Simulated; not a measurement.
I need energies of removing a hydrogen of CH5ClGaNO, SMILES C[O][Ga]([NH2])[Cl]. Use the program, Python API. Use (for the species named): r2SCAN, def2-TZVP basis, multiplicity 1, D3BJ dispersion.

```yaml
atoms:
  - { symbol: C, position_ang: [-0.0307, -0.7456, -1.3542] }
  - { symbol: O, position_ang: [-1.1144, -1.0906, -0.5131] }
  - { symbol: Ga, position_ang: [-0.9660, 0.0817, 1.1597] }
  - { symbol: N, position_ang: [0.5403, 1.5945, 1.4220] }
  - { symbol: Cl, position_ang: [0.2276, -1.2823, 2.3884] }
  - { symbol: H, position_ang: [-0.1881, 0.3912, -1.6144] }
  - { symbol: H, position_ang: [0.9237, -0.8657, -0.8619] }
  - { symbol: H, position_ang: [-0.0866, -1.2839, -2.3043] }
  - { symbol: H, position_ang: [-0.4365, 1.6761, 0.9549] }
  - { symbol: H, position_ang: [1.2138, 1.4734, 0.7260] }
```

`ch5clgano_bde.py`
```python
"""X-H bond energies of CH5ClGaNO without relaxation."""

from dataclasses import dataclass

import dft as az


@dataclass(frozen=True)
class RunConfig:
    basis: str = "def2-TZVP"
    functional: str = "r2scan"
    dispersion: str = "d3bj"


opts = RunConfig()


def energy_of(molecule, charge=0, unpaired=0):
    calc = (
        molecule.calculation()
        .basis(gaussian=opts.basis)
        .functional(opts.functional, dispersion=opts.dispersion)
    )
    if charge:
        calc = calc.charge(charge)
    if unpaired:
        calc = calc.spin("collinear", total=unpaired)
    return calc.run(threads=1).report["free_energy_ev"]

def without(molecule, index):
    rest = az.Crystal.molecule()
    for i, site in enumerate(molecule.cartesian_sites):
        if i != index:
            rest = rest.atom(site.symbol, site.position_ang)
    return rest

geometry_ang = [
    ("C", [-0.0307, -0.7456, -1.3542]),
    ("O", [-1.1144, -1.0906, -0.5131]),
    ("Ga", [-0.966, 0.0817, 1.1597]),
    ("N", [0.5403, 1.5945, 1.422]),
    ("Cl", [0.2276, -1.2823, 2.3884]),
    ("H", [-0.1881, 0.3912, -1.6144]),
    ("H", [0.9237, -0.8657, -0.8619]),
    ("H", [-0.0866, -1.2839, -2.3043]),
    ("H", [-0.4365, 1.6761, 0.9549]),
    ("H", [1.2138, 1.4734, 0.726]),
]
ch5clgano = az.Crystal.molecule()
for symbol, xyz in geometry_ang:
    ch5clgano = ch5clgano.atom(symbol, xyz)

whole = energy_of(ch5clgano, 0)
hydrogen = energy_of(az.Crystal.molecule().atom("H", (0, 0, 0)), 0, 1)
print(f"E(molecule) = {whole:.5f} eV, E(H) = {hydrogen:.5f} eV")
for index in [7, 9]:
    radical = energy_of(without(ch5clgano, index), 0, 1)
    print(f"H{index}: homolysis {(radical + hydrogen - whole):.3f} eV")
    anion = energy_of(without(ch5clgano, index), -1)
    print(f"H{index}: loss of a proton {(anion - whole):.3f} eV")
```

Running `python ch5clgano_bde.py` prints:
```text
DeckWarning: the engine holds no damping parameters fitted to this dispersion correction and functional, so the run takes those fitted to r2scan beside the three-body term, which d3bj leaves out (hamiltonian.dispersion, under Limitations)
E(molecule) = -69552.93439 eV, E(H) = -13.60370 eV
H7: homolysis 4.253 eV
H7: loss of a proton 15.115 eV
H9: homolysis 4.309 eV
H9: loss of a proton 15.508 eV
```
(Warnings from the package without file and line.)

Reading the output:
- Total energies depend on the basis set; only differences at equal settings carry meaning.
- The geometry is a force-field or estimated start, not a minimum of this method, and the basis set is short of its limit. All parts are taken at fixed geometry, without zero-point energy.
- The expectation value of S² is noticeably off S(S+1) in at least one run, so that state is spin-contaminated.
- Anions want diffuse functions, which this basis lacks.
- A dispersion term here runs with damping parameters fitted for another variant or functional.
- It ran for 3.7 min on 1 thread of Arm Neoverse V2, with other jobs on the host, peak memory 0.75 GiB.
